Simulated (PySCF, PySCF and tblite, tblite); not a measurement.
# C8H3ClN2: telling isomers apart by computed NMR

Can the signals of one isomer of C8H3ClN2 be assigned among several candidates?

Computed with tblite 0.8.0 (tight binding) and PySCF 2.14.0 (DFT, with response routines of our own); each step states its level. Atoms count from 0 throughout.

## 1. The molecule as given

14 atoms, charge 0, multiplicity 1; geometry from: MMFF94s geometry. This is the first candidate.

Bonds of the start (Å): C10–H13 1.09, C1–C2 1.42, C2–C10 1.41, C2–C3 1.41, C3–C4 1.40, C3–H11 1.08, C4–C5 1.40, C4–H12 1.09, C5–C7 1.40, C5–Cl6 1.72, C7–C10 1.40, C7–C8 1.44, C8–N9 1.17, N0–C1 1.17.

## 2. GFN2-xTB relaxation, isomer A, conformer 1

The job: settings as JSON, then the geometry in Å.

```
{"job": {"xc": "GFN2-xTB", "basis": "xTB", "kind": "relax"}, "charge": 0, "multiplicity": 1}
N      3.523600    -1.520600    -0.675400
C      2.491800    -0.987800    -0.504300
C      1.246000    -0.347900    -0.268200
C      1.108800     1.040200    -0.485700
C     -0.119700     1.661600    -0.252200
C     -1.231100     0.920900     0.161900
Cl    -2.711400     1.768600     0.409900
C     -1.102000    -0.453100     0.377200
C     -2.213300    -1.257800     0.808400
N     -3.097800    -1.931600     1.162400
C      0.125300    -1.088900     0.151300
H      1.959200     1.621100    -0.805700
H     -0.210500     2.737500    -0.413000
H      0.230300    -2.162500     0.311100
```

On the command line:

```
OMP_NUM_THREADS=1 python ens_run.py task.json out
```

The driver reads the study from task.json and runs its stages one after another.

What it wrote:

```text
step      E/eV     max force
  0    -788.06375    3.313
  1    -787.71682   10.648
  2    -788.15919    1.051
  3    -788.17031    0.828
  4    -788.17754    1.590
  5    -788.18929    0.591
  6    -788.19197    0.140
  7    -788.19347    0.127
  8    -788.19454    0.197
  9    -788.19581    0.164
 10    -788.19660    0.076
 11    -788.19708    0.063
 12    -788.19737    0.074
 13    -788.19757    0.044
 14    -788.19770    0.038
 15    -788.19770    0.038
 16    -788.19775    0.055
 17    -788.19783    0.033
 18    -788.19787    0.026
 19    -788.19797    0.049
 20    -788.19804    0.052
 21    -788.19807    0.117
 22    -788.19817    0.029
 23    -788.19824    0.035
 24    -788.19835    0.054
 25    -788.19840    0.035
 26    -788.19845    0.020
 27    -788.19848    0.029
 28    -788.19851    0.024
 29    -788.19852    0.010
 30    -788.19853    0.007
 31    -788.19853    0.010
 32    -788.19854    0.009
 33    -788.19854    0.005
 34    -788.19854    0.005
 35    -788.19854    0.007
 36    -788.19855    0.007
 37    -788.19855    0.004
```

The energy fell by 0.135 eV, and the atoms moved 0.04 Å (root mean square).

## 3. Shieldings, isomer A, conformer 1: PBE0/pcSseg-1

The job: settings as JSON, then the geometry in Å.

```
{"job": {"xc": "PBE0", "basis": "pcSseg-1", "kind": "nmr", "pop": true}, "charge": 0, "multiplicity": 1}
N      3.483472    -1.494965    -0.673757
C      2.476108    -0.980688    -0.493181
C      1.231468    -0.343199    -0.270824
C      1.103916     1.033466    -0.475091
C     -0.109526     1.656412    -0.259367
C     -1.206352     0.916556     0.161542
Cl    -2.721071     1.689330     0.431880
C     -1.085552    -0.463727     0.368660
C     -2.197505    -1.229045     0.798505
N     -3.087876    -1.859304     1.145942
C      0.137210    -1.092062     0.150872
H      1.959503     1.604882    -0.802058
H     -0.215164     2.718144    -0.415404
H      0.230692    -2.156271     0.310115
```

What it wrote:

```text
coarse grid: 14296 points
cycle   1  E = -875.4584065005  dE =  2.172e+00  |g| = 6.013e-01  |ddm| = 4.342e+00
cycle   2  E = -875.0872688451  dE =  3.711e-01  |g| = 1.414e+00  |ddm| = 2.207e+00
cycle   3  E = -875.5498538884  dE = -4.626e-01  |g| = 9.143e-02  |ddm| = 1.529e+00
cycle   4  E = -875.5507416587  dE = -8.878e-04  |g| = 6.926e-02  |ddm| = 1.415e-01
cycle   5  E = -875.5517877392  dE = -1.046e-03  |g| = 2.110e-02  |ddm| = 8.035e-02
cycle   6  E = -875.5518945126  dE = -1.068e-04  |g| = 5.115e-03  |ddm| = 2.711e-02
cycle   7  E = -875.5518997877  dE = -5.275e-06  |g| = 2.097e-03  |ddm| = 6.180e-03
final grid: 139512 points
cycle   8  E = -875.6143464657  dE = -3.207e-05  |g| = 7.334e-03  |ddm| = 5.502e-02
cycle   9  E = -875.6143227959  dE =  2.367e-05  |g| = 1.256e-02  |ddm| = 1.895e-02
cycle  10  E = -875.6143571450  dE = -3.435e-05  |g| = 3.078e-03  |ddm| = 1.229e-02
cycle  11  E = -875.6143591490  dE = -2.004e-06  |g| = 6.006e-04  |ddm| = 3.258e-03
cycle  12  E = -875.6143592296  dE = -8.057e-08  |g| = 9.849e-05  |ddm| = 8.134e-04
cycle  13  E = -875.6143592314  dE = -1.778e-09  |g| = 5.563e-05  |ddm| = 1.603e-04
cycle  14  E = -875.6143592321  dE = -7.585e-10  |g| = 1.737e-05  |ddm| = 6.985e-05
converged SCF energy = -875.6143592321

GIAO shielding tensors (ppm)
atom      isotropic    diamagn.    paramagn.     s11        s22        s33       span
  0 N      -55.798     339.959    -395.757   -210.959   -192.062    235.627    446.586
  1 C       64.714     257.051    -192.337    -56.867    -42.981    293.990    350.857
  2 C       70.248     257.371    -187.123    -31.092     68.514    173.323    204.415
  3 C       43.919     247.723    -203.804    -61.539     23.081    170.214    231.753
  4 C       50.189     249.790    -199.601    -47.160     36.481    161.245    208.406
  5 C       31.419     249.569    -218.150    -62.487     27.506    129.237    191.724
  6 Cl     666.875    1144.432    -477.557    468.499    618.264    913.864    445.366
  7 C       66.931     253.726    -186.795    -27.108     71.733    156.168    183.276
  8 C       67.044     256.736    -189.692    -52.660    -39.936    293.729    346.390
  9 N      -65.280     339.876    -405.156   -221.771   -199.312    225.243    447.014
 10 C       40.449     245.251    -204.803    -63.724     19.546    165.524    229.248
 11 H       23.731      29.250      -5.519     20.247     23.499     27.447      7.200
 12 H       23.894      29.213      -5.320     19.488     23.580     28.613      9.125
 13 H       23.501      29.971      -6.470     19.677     22.472     28.352      8.675
```

Wall time 45 s (1 thread of Arm Neoverse V2, shared host).

This run: HOMO -8.27 eV, LUMO -2.64 eV; dipole 3.82 D.

## 4. Averages, isomer A: properties at PBE0/pcSseg-1

The job: settings as JSON, then the geometry in Å.

```
{"job": {"study": "conf", "smiles": "N#Cc1ccc(Cl)c(C#N)c1", "search": {"seed": 2177, "n_embed": 45, "ff_keep": 10, "window": 2.5, "nmax": 3, "temps": [250, 298.15, 350], "t_ref": 298.15, "order": 0.0005}, "level": {"nmr": {"xc": "PBE0", "basis": "pcSseg-1"}}, "kind": "conf"}, "charge": 0, "multiplicity": 1}
N      3.483472    -1.494965    -0.673757
C      2.476108    -0.980688    -0.493181
C      1.231468    -0.343199    -0.270824
C      1.103916     1.033466    -0.475091
C     -0.109526     1.656412    -0.259367
C     -1.206352     0.916556     0.161542
Cl    -2.721071     1.689330     0.431880
C     -1.085552    -0.463727     0.368660
C     -2.197505    -1.229045     0.798505
N     -3.087876    -1.859304     1.145942
C      0.137210    -1.092062     0.150872
H      1.959503     1.604882    -0.802058
H     -0.215164     2.718144    -0.415404
H      0.230692    -2.156271     0.310115
```

What it wrote:

```text
conformer  sym    E(xTB)   E(DFT)   G(298.15 K)  weight  dipole/D
    1     Cs      0.000    0.000    0.000   1.0000    3.823

mean shielding (ppm) by class
class atoms           250 K   298.15 K      350 K
  0 N  0            -55.798    -55.798    -55.798
  1 C  1             64.714     64.714     64.714
  2 C  2             70.248     70.248     70.248
  3 C  3             43.919     43.919     43.919
  4 C  4             50.189     50.189     50.189
  5 C  5             31.419     31.419     31.419
  6 Cl 6            666.875    666.875    666.875
  7 C  7             66.931     66.931     66.931
  8 C  8             67.044     67.044     67.044
  9 N  9             -65.28     -65.28     -65.28
 10 C  10            40.449     40.449     40.449
 11 H  11            23.731     23.731     23.731
 12 H  12            23.894     23.894     23.894
 13 H  13              23.5       23.5       23.5
```

The search (ETKDG, MMFF94s, GFN2-xTB) embedded 45 structures, kept 1 distinct ones after the force field and 1 after xTB; 1 was carried on (window 2.5 kcal/mol at the search's own energies). Energies: PBE0/pcSseg-1 with D3(BJ).

Conformer by conformer (298 K):

| no. | group | mirror pair | ΔE xTB | ΔE DFT | ΔG | weight (%) | μ (D) | A, B, C (GHz) |
| --- | --- | --- | --- | --- | --- | --- | --- | --- |
| 1 | Cs | no | 0.00 | 0.00 | 0.00 | 100.0 | 3.82 | 1.90, 0.63, 0.47 |

Energies in kcal/mol. ΔG holds xTB vibrations and rotation, symmetry numbers and mirror pairs.

Shifts against references run at the same level ($^{15}$N NH3 267.7, $^{35}$Cl HCl 950, $^{1}$H TMS 31.72, $^{13}$C TMS 186.9 ppm of shielding), by class of atoms, at 298 K:

```
atoms                       environment  average
   C5  aromatic carbon bearing chlorine    155.5
  C10                       aromatic CH    146.5
   C3                       aromatic CH    143.0
   C4                       aromatic CH    136.7
   C1                    nitrile carbon    122.2
   C7       substituted aromatic carbon    120.0
   C8                    nitrile carbon    119.9
   C2       substituted aromatic carbon    116.7
  H13        hydrogen on an aromatic CH     8.22
  H11        hydrogen on an aromatic CH     7.99
  H12        hydrogen on an aromatic CH     7.82
   N9                  nitrile nitrogen    333.0
   N0                  nitrile nitrogen    323.5
  Cl6              chlorine bonded to C      283
```

Effective distances for nuclear Overhauser effects, ⟨r⁻⁶⟩^(−1/6) over all pairs of two classes (Å): H11···H12 2.47.

## 5. GFN2-xTB relaxation, isomer B, conformer 1

The job: settings as JSON, then the geometry in Å.

```
{"job": {"xc": "GFN2-xTB", "basis": "xTB", "kind": "relax"}, "charge": 0, "multiplicity": 1}
N      2.845700    -2.181500     0.097100
C      1.875000    -1.520600     0.053300
C      0.684900    -0.747900     0.021600
C     -0.553600    -1.412900    -0.060400
C     -1.750200    -0.708500    -0.090000
C     -1.729700     0.685200    -0.075600
C     -0.504200     1.371000    -0.006900
Cl    -0.556000     3.100900     0.027200
C      0.710600     0.657400     0.044300
C      1.953200     1.357600     0.119200
N      2.973100     1.908500     0.171100
H     -0.586700    -2.513300    -0.069800
H     -2.704500    -1.233300    -0.141700
H     -2.658300     1.237000    -0.111500
```

What it wrote:

```text
step      E/eV     max force
  0    -788.03229    3.496
  1    -787.70604   11.470
  2    -788.11973    1.085
  3    -788.12773    1.200
  4    -788.14196    0.785
  5    -788.14986    0.474
  6    -788.15325    0.134
  7    -788.15450    0.135
  8    -788.15638    0.172
  9    -788.15754    0.104
 10    -788.15811    0.047
 11    -788.15834    0.052
 12    -788.15852    0.050
 13    -788.15872    0.057
 14    -788.15892    0.044
 15    -788.15907    0.029
 16    -788.15907    0.029
 17    -788.15911    0.060
 18    -788.15921    0.023
 19    -788.15925    0.023
 20    -788.15933    0.030
 21    -788.15941    0.038
 22    -788.15944    0.101
 23    -788.15954    0.026
 24    -788.15960    0.029
 25    -788.15966    0.026
 26    -788.15971    0.018
 27    -788.15977    0.018
 28    -788.15982    0.023
 29    -788.15984    0.015
 30    -788.15986    0.009
 31    -788.15987    0.012
 32    -788.15988    0.013
 33    -788.15989    0.009
 34    -788.15989    0.006
 35    -788.15990    0.008
 36    -788.15990    0.009
 37    -788.15991    0.007
 38    -788.15991    0.005
 39    -788.15991    0.006
 40    -788.15991    0.008
 41    -788.15992    0.008
 42    -788.15992    0.004
 43    -788.15992    0.003
```

Relaxing gained 0.128 eV and moved the atoms by 0.04 Å on average (rms).

## 6. Shieldings, isomer B, conformer 1: PBE0/pcSseg-1

The job: settings as JSON, then the geometry in Å.

```
{"job": {"xc": "PBE0", "basis": "pcSseg-1", "kind": "nmr", "pop": false}, "charge": 0, "multiplicity": 1}
N      2.834114    -2.104103     0.095432
C      1.868675    -1.489404     0.060806
C      0.657141    -0.756744     0.016642
C     -0.559927    -1.428077    -0.051933
C     -1.739785    -0.705334    -0.095148
C     -1.721847     0.679896    -0.071293
C     -0.513083     1.357637    -0.003187
Cl    -0.483127     3.081633     0.027112
C      0.689891     0.648676     0.042082
C      1.930086     1.327368     0.112260
N      2.932179     1.878254     0.169212
H     -0.569702    -2.507183    -0.070551
H     -2.683909    -1.224909    -0.148085
H     -2.641385     1.241818    -0.105514
```

What it wrote:

```text
coarse grid: 14296 points
cycle   1  E = -875.4478920828  dE =  2.182e+00  |g| = 6.257e-01  |ddm| = 4.368e+00
cycle   2  E = -874.9956213625  dE =  4.523e-01  |g| = 1.550e+00  |ddm| = 2.405e+00
cycle   3  E = -875.5456236949  dE = -5.500e-01  |g| = 9.589e-02  |ddm| = 1.693e+00
cycle   4  E = -875.5467073830  dE = -1.084e-03  |g| = 7.029e-02  |ddm| = 1.597e-01
cycle   5  E = -875.5477846472  dE = -1.077e-03  |g| = 2.155e-02  |ddm| = 8.512e-02
cycle   6  E = -875.5479058784  dE = -1.212e-04  |g| = 4.823e-03  |ddm| = 3.063e-02
cycle   7  E = -875.5479111350  dE = -5.257e-06  |g| = 1.709e-03  |ddm| = 5.960e-03
final grid: 139512 points
cycle   8  E = -875.6104632292  dE = -3.795e-05  |g| = 6.943e-03  |ddm| = 6.675e-02
cycle   9  E = -875.6104512432  dE =  1.199e-05  |g| = 9.942e-03  |ddm| = 1.943e-02
cycle  10  E = -875.6104728414  dE = -2.160e-05  |g| = 2.899e-03  |ddm| = 1.190e-02
cycle  11  E = -875.6104746467  dE = -1.805e-06  |g| = 6.696e-04  |ddm| = 2.919e-03
cycle  12  E = -875.6104747422  dE = -9.558e-08  |g| = 1.669e-04  |ddm| = 8.743e-04
cycle  13  E = -875.6104747473  dE = -5.054e-09  |g| = 8.671e-05  |ddm| = 2.259e-04
cycle  14  E = -875.6104747488  dE = -1.519e-09  |g| = 3.092e-05  |ddm| = 9.520e-05
cycle  15  E = -875.6104747490  dE = -1.974e-10  |g| = 1.022e-05  |ddm| = 3.565e-05
converged SCF energy = -875.6104747490

GIAO shielding tensors (ppm)
atom      isotropic    diamagn.    paramagn.     s11        s22        s33       span
  0 N      -65.611     340.357    -405.968   -218.474   -204.293    225.935    444.408
  1 C       66.139     258.361    -192.223    -54.175    -41.330    293.921    348.096
  2 C       62.598     252.531    -189.933    -39.712     63.596    163.912    203.624
  3 C       48.581     246.935    -198.354    -56.788     27.081    175.450    232.238
  4 C       49.076     253.826    -204.750    -58.430     28.854    176.805    235.235
  5 C       47.875     248.988    -201.112    -50.648     33.318    160.955    211.603
  6 C       34.137     248.823    -214.686    -60.034     32.710    129.737    189.771
  7 Cl     675.809    1144.819    -469.010    479.074    608.321    940.032    460.958
  8 C       64.034     248.847    -184.813    -28.410     68.087    152.424    180.833
  9 C       68.434     257.483    -189.049    -49.530    -38.461    293.293    342.823
 10 N      -75.549     340.159    -415.708   -232.077   -207.495    212.925    445.002
 11 H       23.850      29.471      -5.621     20.331     23.524     27.695      7.364
 12 H       23.936      28.789      -4.853     20.555     24.676     26.577      6.022
 13 H       23.838      29.381      -5.543     19.528     23.266     28.721      9.193
```

Run time: 45 s. Hardware: 1 thread of Arm Neoverse V2, shared host.

Key values: HOMO -8.34 eV, LUMO -2.75 eV; dipole 7.09 D.

## 7. Boltzmann average, isomer B: properties at PBE0/pcSseg-1

The job: settings as JSON, then the geometry in Å.

```
{"job": {"study": "conf", "smiles": "N#Cc1cccc(Cl)c1C#N", "search": {"seed": 2177, "n_embed": 45, "ff_keep": 10, "window": 2.5, "nmax": 3, "temps": [250, 298.15, 350], "t_ref": 298.15, "order": 0.0005}, "level": {"nmr": {"xc": "PBE0", "basis": "pcSseg-1"}}, "kind": "conf"}, "charge": 0, "multiplicity": 1}
N      2.834114    -2.104103     0.095432
C      1.868675    -1.489404     0.060806
C      0.657141    -0.756744     0.016642
C     -0.559927    -1.428077    -0.051933
C     -1.739785    -0.705334    -0.095148
C     -1.721847     0.679896    -0.071293
C     -0.513083     1.357637    -0.003187
Cl    -0.483127     3.081633     0.027112
C      0.689891     0.648676     0.042082
C      1.930086     1.327368     0.112260
N      2.932179     1.878254     0.169212
H     -0.569702    -2.507183    -0.070551
H     -2.683909    -1.224909    -0.148085
H     -2.641385     1.241818    -0.105514
```

What it wrote:

```text
conformer  sym    E(xTB)   E(DFT)   G(298.15 K)  weight  dipole/D
    1     Cs      0.000    0.000    0.000   1.0000    7.090

mean shielding (ppm) by class
class atoms           250 K   298.15 K      350 K
  0 N  0            -65.611    -65.611    -65.611
  1 C  1             66.139     66.139     66.139
  2 C  2             62.598     62.598     62.598
  3 C  3             48.581     48.581     48.581
  4 C  4             49.077     49.077     49.077
  5 C  5             47.875     47.875     47.875
  6 C  6             34.137     34.137     34.137
  7 Cl 7            675.809    675.809    675.809
  8 C  8             64.034     64.034     64.034
  9 C  9             68.434     68.434     68.434
 10 N  10           -75.549    -75.549    -75.549
 11 H  11             23.85      23.85      23.85
 12 H  12            23.936     23.936     23.936
 13 H  13            23.838     23.838     23.838
```

The search (ETKDG, MMFF94s, GFN2-xTB) embedded 45 structures, kept 1 distinct ones after the force field and 1 after xTB; 1 was carried on (window 2.5 kcal/mol at the search's own energies). Energies: PBE0/pcSseg-1 with D3(BJ).

The conformers at 298 K:

| no. | group | mirror pair | ΔE xTB | ΔE DFT | ΔG | weight (%) | μ (D) | A, B, C (GHz) |
| --- | --- | --- | --- | --- | --- | --- | --- | --- |
| 1 | Cs | no | 0.00 | 0.00 | 0.00 | 100.0 | 7.09 | 1.45, 0.89, 0.55 |

Energies in kcal/mol. ΔG holds xTB vibrations and rotation, symmetry numbers and mirror pairs.

Shifts against references run at the same level ($^{15}$N NH3 267.7, $^{35}$Cl HCl 950, $^{1}$H TMS 31.72, $^{13}$C TMS 186.9 ppm of shielding), by class of atoms, at 298 K:

| atoms | environment | average |
| --- | --- | --- |
| C6 | aromatic carbon bearing chlorine | 152.8 |
| C5 | aromatic CH | 139.1 |
| C3 | aromatic CH | 138.3 |
| C4 | aromatic CH | 137.8 |
| C2 | substituted aromatic carbon | 124.3 |
| C8 | substituted aromatic carbon | 122.9 |
| C1 | nitrile carbon | 120.8 |
| C9 | nitrile carbon | 118.5 |
| H13 | hydrogen on an aromatic CH | 7.88 |
| H11 | hydrogen on an aromatic CH | 7.87 |
| H12 | hydrogen on an aromatic CH | 7.78 |
| N10 | nitrile nitrogen | 343.3 |
| N0 | nitrile nitrogen | 333.3 |
| Cl7 | chlorine bonded to C | 274 |

Effective distances for nuclear Overhauser effects, ⟨r⁻⁶⟩^(−1/6) over all pairs of two classes (Å): H11···H12 2.47; H12···H13 2.47.

## 8. GFN2-xTB relaxation, isomer C, conformer 1

The job: settings as JSON, then the geometry in Å.

```
{"job": {"xc": "GFN2-xTB", "basis": "xTB", "kind": "relax"}, "charge": 0, "multiplicity": 1}
N     -3.858800     1.072700    -0.120000
C     -2.757500     0.761400    -0.096100
C     -1.365500     0.358100    -0.042600
C     -1.026500    -0.977300    -0.197400
C      0.317200    -1.370800    -0.141900
C      1.321100    -0.411100     0.030800
C      2.693300    -0.840700     0.064600
N      3.793000    -1.224400     0.095900
C      0.976600     0.933300     0.177100
Cl     2.149500     2.174800     0.408900
C     -0.376900     1.319800     0.134800
H     -1.799000    -1.746400    -0.329900
H      0.569200    -2.421200    -0.252100
H     -0.636500     2.371200     0.245600
```

What it wrote:

```text
step      E/eV     max force
  0    -788.09042    2.523
  1    -788.02331    6.728
  2    -788.15040    1.121
  3    -788.16441    0.916
  4    -788.17214    0.961
  5    -788.17760    0.525
  6    -788.18418    0.253
  7    -788.18735    0.108
  8    -788.18890    0.111
  9    -788.19077    0.123
 10    -788.19217    0.105
 11    -788.19287    0.060
 12    -788.19312    0.041
 13    -788.19327    0.046
 14    -788.19343    0.053
 15    -788.19358    0.044
 16    -788.19369    0.027
 17    -788.19369    0.027
 18    -788.19373    0.028
 19    -788.19375    0.084
 20    -788.19379    0.028
 21    -788.19381    0.025
 22    -788.19386    0.018
 23    -788.19394    0.031
 24    -788.19398    0.088
 25    -788.19405    0.049
 26    -788.19409    0.028
 27    -788.19412    0.012
 28    -788.19413    0.012
 29    -788.19415    0.013
 30    -788.19416    0.010
 31    -788.19417    0.005
 32    -788.19417    0.005
 33    -788.19418    0.004
 34    -788.19418    0.003
```

Gain 0.104 eV; displacement 0.04 Å root mean square.

(Part 1 of 3 ends here.)
